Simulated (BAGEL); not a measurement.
**CuCO (SMILES [O+]#[C-]->[Cu]) at 4 levels**

Wanted: a comparison of 4 runs (ROHF/6-31G*, UHF/6-31G*, ROHF/aug-cc-pVDZ, UHF/aug-cc-pVDZ) of CuCO. 

The results are computed with BAGEL 1.2.2.

6 further runs of the same task are left out: 6 that didn't finish.

### Step 1. The system as given

CuCO: 3 atoms, total charge 0, spin state doublet. SMILES: `[O+]#[C-]->[Cu]`. The Cu1–C2 distance was set to 3.989 Å, away from the relaxed value. At this shape a bond of the SMILES string is far longer than usual.

Bond lengths: C2–O3 1.199 Å.

### Step 2. A single-point energy at ROHF/6-31G(d) (density fitting with qzvpp-jkfit, spherical functions) (run 1)

File input.json:

```json
{ "bagel": [

{
  "title": "molecule",
  "basis": "6-31gs.json",
  "df_basis": "qzvpp-jkfit",
  "angstrom": "true",
  "geometry": [
    { "atom": "Cu", "xyz": [   -0.036142,    0.048674,   -3.783675 ] },
    { "atom": "C", "xyz": [    0.002160,   -0.002740,    0.204610 ] },
    { "atom": "O", "xyz": [    0.013100,   -0.017890,    1.403630 ] }
  ]
},
{
  "title": "rohf",
  "nopen": 1
},
{
  "title": "print",
  "file": "orbitals.molden",
  "orbitals": "true"
}

]}
```

The basis set 6-31G* is read from a file made from the Basis Set Exchange's data (not shown).

Command:

```
$ BAGEL_NUM_THREADS=1 BAGEL input.json > input.out
```

Standard output:

```text
* using 1 threads per process

  ===============================================================
  ===============================================================

  *** Geometry ***

  { "atom" : "Cu", "xyz" : [     -0.068298,      0.091981,     -7.150109 ] },
  { "atom" : "C", "xyz" : [      0.004082,     -0.005178,      0.386657 ] },
  { "atom" : "O", "xyz" : [      0.024755,     -0.033807,      2.652476 ] },

  Number of auxiliary basis functions:      416

  Since a DF basis is specified, we compute 2- and 3-index integrals:
    o Being stored without compression. Storage requirement is 0.013 GB

  Number of basis functions:       62
  Number of electrons      :       43

    * METHOD: MOLECULE                             0.37

  *** Open-shell HF ***

  === Nuclear Repulsion ===
    67.9298687549

      * DIIS with orbital gradients will be used.

  === ROHF iteration (6-31gs.json) ===
      0      -1750.81653299          0.08684225           0.17
      1      -1750.91806376          0.08269003           0.18
      2      -1751.02961446          0.06621787           0.19
      3      -1751.28320934          0.00232539           0.17
      4      -1751.28358685          0.00132911           0.17
      5      -1751.28372393          0.00015545           0.15
      6      -1751.28373747          0.00006835           0.14
      7      -1751.28374020          0.00003371           0.14
      8      -1751.28374124          0.00001533           0.16
      9      -1751.28374140          0.00000987           0.17
     10      -1751.28374143          0.00000574           0.15
     11      -1751.28374146          0.00000382           0.16
     12      -1751.28374147          0.00000243           0.13
     13      -1751.28374148          0.00000190           0.11
     14      -1751.28374150          0.00000095           0.10
     15      -1751.28374149          0.00000046           0.13
     16      -1751.28374149          0.00000026           0.16
     17      -1751.28374149          0.00000014           0.14
     18      -1751.28374149          0.00000007           0.14
     19      -1751.28374149          0.00000004           0.14
     20      -1751.28374149          0.00000002           0.15
     21      -1751.28374149          0.00000002           0.16
     22      -1751.28374149          0.00000001           0.15
     23      -1751.28374149          0.00000001           0.13
    * SCF iteration converged.

    * S^2 (ROHF) is 0.7500

    * Permanent dipole moment:
           (    0.000224,    -0.000441,     0.041415) a.u.

    * METHOD: ROHF                                 3.98

    * METHOD: PRINT                                0.01

  ===============================================================
```

It took 4.8 s on 1 thread of Intel Xeon at 2.50GHz (Skylake/Cascade Lake), shared host.

### Step 3. The energy at UHF/6-31G(d) (density fitting with qzvpp-jkfit, spherical functions) (run 2)

File input.json:

```json
{ "bagel": [

{
  "title": "molecule",
  "basis": "6-31gs.json",
  "df_basis": "qzvpp-jkfit",
  "angstrom": true,
  "geometry": [
    { "atom": "Cu", "xyz": [      -0.036142,       0.048674,      -3.783675 ] },
    { "atom": "C", "xyz": [       0.002160,      -0.002740,       0.204610 ] },
    { "atom": "O", "xyz": [       0.013100,      -0.017890,       1.403630 ] }
  ]
},

{
  "title": "uhf",
  "nopen": 1
},

{
  "title": "print",
  "file": "orbitals.molden",
  "orbitals": true
}

]}
```

The basis set 6-31G* is read from a file made from the Basis Set Exchange's data (not shown).

Command:

```
$ BAGEL_NUM_THREADS=1 BAGEL input.json > input.out
```

Standard output:

```text
* using 1 threads per process

  ===============================================================
  ===============================================================

  *** Geometry ***

  { "atom" : "Cu", "xyz" : [     -0.068298,      0.091981,     -7.150109 ] },
  { "atom" : "C", "xyz" : [      0.004082,     -0.005178,      0.386657 ] },
  { "atom" : "O", "xyz" : [      0.024755,     -0.033807,      2.652476 ] },

  Number of auxiliary basis functions:      416

  Since a DF basis is specified, we compute 2- and 3-index integrals:
    o Being stored without compression. Storage requirement is 0.013 GB

  Number of basis functions:       62
  Number of electrons      :       43

    * METHOD: MOLECULE                             0.40

  *** Open-shell HF ***

  === Nuclear Repulsion ===
    67.9298687549

      * DIIS with orbital gradients will be used.

  === UHF iteration (6-31gs.json) ===
      0      -1750.81653299          0.08684225           0.14
      1      -1750.91812068          0.08268817           0.15
      2      -1751.02971389          0.06621632           0.14
      3      -1751.28327322          0.00232608           0.15
      4      -1751.28365992          0.00132930           0.14
      5      -1751.28379761          0.00015467           0.17
      6      -1751.28381116          0.00006810           0.15
      7      -1751.28381406          0.00003386           0.16
      8      -1751.28381526          0.00001508           0.16
      9      -1751.28381547          0.00000933           0.16
     10      -1751.28381551          0.00000490           0.14
     11      -1751.28381554          0.00000297           0.15
     12      -1751.28381555          0.00000168           0.15
     13      -1751.28381555          0.00000148           0.13
     14      -1751.28381556          0.00000102           0.12
     15      -1751.28381556          0.00000035           0.17
     16      -1751.28381556          0.00000013           0.17
     17      -1751.28381556          0.00000010           0.18
     18      -1751.28381556          0.00000008           0.16
     19      -1751.28381557          0.00000005           0.13
     20      -1751.28381557          0.00000003           0.15
     21      -1751.28381557          0.00000002           0.14
     22      -1751.28381557          0.00000002           0.14
     23      -1751.28381557          0.00000001           0.16
     24      -1751.28381557          0.00000001           0.16
     25      -1751.28381557          0.00000001           0.14
    * SCF iteration converged.

    * S^2 (UHF) is 0.7501

    * Permanent dipole moment:
           (    0.000217,    -0.000432,     0.040696) a.u.

    * METHOD: UHF                                  4.37

    * METHOD: PRINT                                0.01

  ===============================================================
```

Run time: 5.4 s. Hardware: 1 thread of Intel Xeon at 2.50GHz (Skylake/Cascade Lake), shared host.

Run 3 isn't shown in full; the table further down has it.

### Step 4. A single-point energy at UHF/aug-cc-pVDZ (density fitting with qzvpp-jkfit) (run 4)

File calc.json:

```json
{ "bagel" : [

{
  "title" : "molecule",
  "basis" : "aug-cc-pvdz.json",
  "df_basis" : "qzvpp-jkfit",
  "angstrom" : true,
  "geometry" : [
    { "atom" : "Cu", "xyz" : [      -0.036142,       0.048674,      -3.783675 ] },
    { "atom" : "C", "xyz" : [       0.002160,      -0.002740,       0.204610 ] },
    { "atom" : "O", "xyz" : [       0.013100,      -0.017890,       1.403630 ] }
  ]
},

{ "title" : "uhf", "nopen" : 1 },

{ "title" : "print", "file" : "orbitals.molden", "orbitals" : true }

]}
```

The basis set aug-cc-pVDZ is read from a file made from the Basis Set Exchange's data (not shown).

Command:

```
$ BAGEL_NUM_THREADS=1 BAGEL calc.json > calc.out
```

Standard output:

```text
* using 1 threads per process

  ===============================================================
  ===============================================================

  *** Geometry ***

  { "atom" : "Cu", "xyz" : [     -0.068298,      0.091981,     -7.150109 ] },
  { "atom" : "C", "xyz" : [      0.004082,     -0.005178,      0.386657 ] },
  { "atom" : "O", "xyz" : [      0.024755,     -0.033807,      2.652476 ] },

  Number of auxiliary basis functions:      416

  Since a DF basis is specified, we compute 2- and 3-index integrals:
    o Being stored without compression. Storage requirement is 0.037 GB

  Number of basis functions:      105
  Number of electrons      :       43

    * METHOD: MOLECULE                             0.68

  *** Open-shell HF ***

  === Nuclear Repulsion ===
    67.9298687549

      * DIIS with orbital gradients will be used.

  === UHF iteration (aug-cc-pvdz.json) ===
      0      -1751.07326365          0.06955462           0.28
      1      -1748.23316070          0.20173214           0.24
      2      -1746.99947218          0.16604048           0.28
      3      -1751.29474889          0.06175724           0.28
      4      -1751.66132523          0.01495700           0.26
      5      -1751.68917603          0.00246025           0.26
      6      -1751.69036469          0.00064452           0.28
      7      -1751.69053534          0.00021587           0.28
      8      -1751.69059574          0.00003489           0.29
      9      -1751.69060958          0.00000983           0.28
     10      -1751.69061357          0.00000255           0.28
     11      -1751.69061531          0.00000100           0.25
     12      -1751.69061683          0.00000029           0.27
     13      -1751.69061757          0.00000021           0.31
     14      -1751.69061816          0.00000014           0.27
     15      -1751.69061924          0.00000010           0.27
     16      -1751.69061998          0.00000006           0.29
     17      -1751.69062063          0.00000004           0.26
     18      -1751.69062109          0.00000002           0.25
     19      -1751.69062117          0.00000002           0.26
     20      -1751.69062129          0.00000002           0.28
     21      -1751.69062136          0.00000001           0.30
    * SCF iteration converged.

    * S^2 (UHF) is 0.7519

    * Permanent dipole moment:
           (    0.001257,    -0.001803,     0.145832) a.u.

    * METHOD: UHF                                  6.89

    * METHOD: PRINT                                0.02

  ===============================================================
```

It took 8.1 s on 1 thread of Intel Xeon at 2.50GHz (Skylake/Cascade Lake), shared host.

### Step 5. Overview of the runs

```tsv
run	level	energy (Eh)	dipole moment (D)	⟨S²⟩	wall time
1	ROHF/6-31G* (density fitting with qzvpp-jkfit, spherical functions)	-1751.283741	0.11	0.750	4.8 s
2	UHF/6-31G* (density fitting with qzvpp-jkfit, spherical functions)	-1751.283816	0.10	0.750	5.4 s
3	ROHF/aug-cc-pVDZ (density fitting with qzvpp-jkfit)	-1751.687682	0.37	0.750	6.9 s
4	UHF/aug-cc-pVDZ (density fitting with qzvpp-jkfit)	-1751.690621	0.37	0.752	8.1 s
```

### Step 6. Results

| quantity | value |
| --- | --- |
| run 4: total energy | -1751.69062 Eh |
| run 4: dipole moment | 0.37 D |
| run 4: ⟨S²⟩ | 0.752 |

In words: The dipole moment (its size) runs from 0.10 D (UHF/6-31G*) to 0.37 D (ROHF/aug-cc-pVDZ). The two ends differ in method and basis. All runs together took 25 s, the longest 8.1 s.
